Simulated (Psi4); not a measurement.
# CH4As (SMILES C[AsH]) at UMN15/6-31G (sweep point 3)

Aim: the vertical doublet–quartet gap of CH4As at UMN15/6-31G (sweep point 3), from 2 runs. Input form: a Python script.

The calculation is run with Psi4 1.11.

## 1. Starting point

CH4As: 6 atoms, total charge 0, spin state doublet. SMILES: `C[AsH]`. The shape is that of a PBE0-D4/def2-TZVP optimisation.

Bond lengths: C1–As2 1.967 Å, C1–H3 1.091 Å, C1–H4 1.090 Å, C1–H5 1.091 Å, As2–H6 1.530 Å. Angles: C1–As2–H6 94.2°, As2–C1–H3 110.3°, As2–C1–H4 109.1°, As2–C1–H5 110.4°, H3–C1–H4 109.2°, H3–C1–H5 108.6°, H4–C1–H5 109.2°.

## 2. The energy at UMN15/6-31G (sweep point 3)

ch4as.py

```python
import psi4

psi4.set_memory('1600 MB')
psi4.set_num_threads(1)
psi4.set_output_file('ch4as.out', False)

molecule = psi4.geometry("""
0 2
C      0.022300    -0.363400    -0.429300
As     0.319400     0.121300     1.453800
H     -1.034100    -0.264500    -0.684500
H      0.333200    -1.396000    -0.584800
H      0.601600     0.288500    -1.085200
H     -0.200200     1.550100     1.283800
symmetry c1
""")

options = {'basis': '6-31G', 'reference': 'uks', 'puream': True, 'scf_type': 'pk', 'dft_radial_points': 99, 'dft_spherical_points': 590, 'maxiter': 150}
psi4.set_options(options)

energy_value = psi4.energy("mn15")
print('E =', round(energy_value, 9))
for k, v in sorted(psi4.core.scalar_variables().items()):
    print(f'{k:45s} {v:18.10f}')
```

The run is started by

```bash
python ch4as.py
```

ch4as.out, shortened:

```text
[...]
  Running in c1 symmetry.
[...]
  Nuclear repulsion =   96.581979189143951
[...]
  Multiplicity = 2
[...]
  Nalpha       = 22
  Nbeta        = 21
[...]
    Number of basis functions: 44
[...]
   @UKS iter   1: -2275.16785459314315   -2.44056e+00   5.74161e-02 DIIS/ADIIS
[...]
   @UKS iter   9: -2276.22953537914827   -1.07088e-08   2.88948e-07 DIIS
[...]
   @S^2 Observed:                7.530294439E-01
[...]
    Orbital Energies [Eh]
    ---------------------
    Alpha Occupied:
       1A   -423.021798     2A    -52.597145     3A    -47.663231
       4A    -47.662616     5A    -47.661350     6A    -10.050550
       7A     -6.601601     8A     -4.904154     9A     -4.904073
      10A     -4.898902    11A     -1.619146    12A     -1.617994
      13A     -1.616747    14A     -1.614028    15A     -1.613347
      16A     -0.766663    17A     -0.615705    18A     -0.459894
      19A     -0.457222    20A     -0.376189    21A     -0.307916
      22A     -0.248783
    Alpha Virtual:
      23A      0.056025    24A      0.109395    25A      0.155349
[...]
  @UKS Final Energy: -2276.22953537914827
   => Energetics <=
    Nuclear Repulsion Energy =             96.5819791891439507
    One-Electron Energy =               -3360.6382666050303669
    Two-Electron Energy =                1039.3647149449288918
    DFT Exchange-Correlation Energy =     -51.5379629081910196
    Empirical Dispersion Energy =           0.0000000000000000
    VV10 Nonlocal Energy =                  0.0000000000000000
    Total Energy =                      -2276.2295353791482739
[...]
 Multipole Moments:
 ------------------------------------------------------------------------------------
     Multipole            Electronic (a.u.)      Nuclear  (a.u.)        Total (a.u.)
 ------------------------------------------------------------------------------------
 L = 1.  Multiply by 2.5417464519 to convert [e a0] to [Debye]
 Dipole X            :          1.6011766           -1.7437053           -0.1425287
 Dipole Y            :          0.6678338           -0.6030935            0.0647403
 Dipole Z            :          7.4801422           -7.9750900           -0.4949478
 Magnitude           :                                                    0.5191137
[...]
```

The script printed:

```text
E = -2276.229535379
CURRENT ENERGY                                  -2276.2295353791
CURRENT REFERENCE ENERGY                        -2276.2295353791
DD SOLVATION ENERGY                                 0.0000000000
DFT FUNCTIONAL TOTAL ENERGY                     -2276.2295353791
DFT TOTAL ENERGY                                -2276.2295353791
DFT VV10 ENERGY                                     0.0000000000
DFT XC ENERGY                                     -51.5379629082
GRID ELECTRONS ALPHA                               22.0000004949
GRID ELECTRONS BETA                                21.0000005922
GRID ELECTRONS TOTAL                               43.0000010871
NUCLEAR REPULSION ENERGY                           96.5819791891
ONE-ELECTRON ENERGY                             -3360.6382666050
PCM POLARIZATION ENERGY                             0.0000000000
PE ENERGY                                           0.0000000000
SCF ITERATION ENERGY                            -2276.2295353791
SCF ITERATIONS                                      9.0000000000
SCF TOTAL ENERGY                                -2276.2295353791
TWO-ELECTRON ENERGY                              1039.3647149449
XC GRID RADIAL POINTS                              99.0000000000
XC GRID SPHERICAL POINTS                          590.0000000000
XC GRID TOTAL POINTS                           333561.0000000000
```

Run time: 44 s. Hardware: 1 thread of AMD EPYC 7R43 (Zen 3), shared host; peak memory 1.1 GiB.

## 3. The quartet, same level

ch4as.py

```python
import psi4

psi4.set_memory(1600000000)
psi4.set_num_threads(1)
psi4.set_output_file('psi4.out', False)

geom = psi4.geometry("""
0 4
C      0.022300    -0.363400    -0.429300
As     0.319400     0.121300     1.453800
H     -1.034100    -0.264500    -0.684500
H      0.333200    -1.396000    -0.584800
H      0.601600     0.288500    -1.085200
H     -0.200200     1.550100     1.283800
symmetry c1
""")

psi4.set_options({
    'reference': 'uks',
    'puream': True,
    'scf_type': 'pk',
    'dft_radial_points': 99,
    'dft_spherical_points': 590,
    'maxiter': 150,
})

result = psi4.energy('mn15/6-31G')
print(f'mn15/6-31G energy: {result:.10f} Eh')
for k, v in sorted(psi4.core.scalar_variables().items()):
    print(f'{k:45s} {v:18.10f}')
```

The run is started by

```bash
python ch4as.py
```

psi4.out, shortened:

```text
[...]
  Running in c1 symmetry.
[...]
  Nuclear repulsion =   96.581979189143951
[...]
  Multiplicity = 4
[...]
  Nalpha       = 23
  Nbeta        = 20
[...]
    Number of basis functions: 44
[...]
   @UKS iter   1: -2274.87187379154739   -2.14458e+00   5.77162e-02 DIIS/ADIIS
[...]
   @UKS iter  11: -2276.00568646635293   -2.71484e-07   3.98343e-07 DIIS
[...]
   @S^2 Observed:                3.752489183E+00
[...]
    Orbital Energies [Eh]
    ---------------------
    Alpha Occupied:
       1A   -423.066482     2A    -52.641652     3A    -47.707599
       4A    -47.706268     5A    -47.703989     6A    -10.050091
       7A     -6.645355     8A     -4.951494     9A     -4.948316
      10A     -4.941050    11A     -1.665695    12A     -1.664403
      13A     -1.662114    14A     -1.656589    15A     -1.656339
      16A     -0.788047    17A     -0.652957    18A     -0.474355
      19A     -0.470893    20A     -0.404808    21A     -0.377572
      22A     -0.285346    23A     -0.077979
    Alpha Virtual:
      24A      0.084111    25A      0.139132    26A      0.179439
[...]
  @UKS Final Energy: -2276.00568646635293
   => Energetics <=
    Nuclear Repulsion Energy =             96.5819791891439507
    One-Electron Energy =               -3359.0019662208733280
    Two-Electron Energy =                1037.9360380839871141
    DFT Exchange-Correlation Energy =     -51.5217375186109194
    Empirical Dispersion Energy =           0.0000000000000000
    VV10 Nonlocal Energy =                  0.0000000000000000
    Total Energy =                      -2276.0056864663529268
[...]
 Multipole Moments:
 ------------------------------------------------------------------------------------
     Multipole            Electronic (a.u.)      Nuclear  (a.u.)        Total (a.u.)
 ------------------------------------------------------------------------------------
 L = 1.  Multiply by 2.5417464519 to convert [e a0] to [Debye]
 Dipole X            :          1.6511978           -1.7437053           -0.0925075
 Dipole Y            :          0.6001386           -0.6030935           -0.0029550
 Dipole Z            :          7.5929280           -7.9750900           -0.3821620
 Magnitude           :                                                    0.3932101
[...]
```

Standard output:

```text
mn15/6-31G energy: -2276.0056864664 Eh
CURRENT ENERGY                                  -2276.0056864664
CURRENT REFERENCE ENERGY                        -2276.0056864664
DD SOLVATION ENERGY                                 0.0000000000
DFT FUNCTIONAL TOTAL ENERGY                     -2276.0056864664
DFT TOTAL ENERGY                                -2276.0056864664
DFT VV10 ENERGY                                     0.0000000000
DFT XC ENERGY                                     -51.5217375186
GRID ELECTRONS ALPHA                               23.0000000656
GRID ELECTRONS BETA                                20.0000003730
GRID ELECTRONS TOTAL                               43.0000004385
NUCLEAR REPULSION ENERGY                           96.5819791891
ONE-ELECTRON ENERGY                             -3359.0019662209
PCM POLARIZATION ENERGY                             0.0000000000
PE ENERGY                                           0.0000000000
SCF ITERATION ENERGY                            -2276.0056864664
SCF ITERATIONS                                     11.0000000000
SCF TOTAL ENERGY                                -2276.0056864664
TWO-ELECTRON ENERGY                              1037.9360380840
XC GRID RADIAL POINTS                              99.0000000000
XC GRID SPHERICAL POINTS                          590.0000000000
XC GRID TOTAL POINTS                           333561.0000000000
```

Wall time 39 s (1 thread of AMD EPYC 7R43 (Zen 3), shared host); peak memory 1.1 GiB.

## 4. What came out

At UMN15/6-31G (sweep point 3):

| quantity | value |
| --- | --- |
| doublet: total energy | -2276.22954 Eh |
| doublet: dipole moment | 1.32 D |
| doublet: HOMO energy (highest over α and β) | -6.77 eV |
| doublet: LUMO energy (lowest over α and β) | -1.89 eV |
| doublet: ⟨S²⟩ | 0.753 |
| quartet: total energy | -2276.00569 Eh |
| quartet: dipole moment | 1.00 D |
| quartet: HOMO energy (highest over α and β) | -2.12 eV |
| quartet: ⟨S²⟩ | 3.752 |
| vertical energy of the quartet above the doublet | 6.091 eV |

**Reading.** At this shape the quartet lies 6.09 eV (140 kcal/mol) above the doublet.
